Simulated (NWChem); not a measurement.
|  | SMILES | formula | geometry optimised at |
|---|---|---|---|
| A | C#C[Si@@H](N)Cl | C2H4ClNSi | PBE-D3(BJ)/def2-SVP |
| B | C[SiH2]O | CH6OSi | B3LYP/6-31G* (spherical d) |
| C | Oc1ccoc1 | C4H4O2 | PBE0/def2-SVP |
| D | CC=C(F)F | C3H4F2 | PBE-D3(BJ)/def2-SVP |

Question: Rank by vertical ionisation energy (ΔSCF), lowest first, as NWChem gives it at PBE0/6-31+G*. Flexible species stand in one conformer each, which need not be the lowest.

Answer: C (8.33 eV), D (9.64 eV), A (9.97 eV), B (10.67 eV)
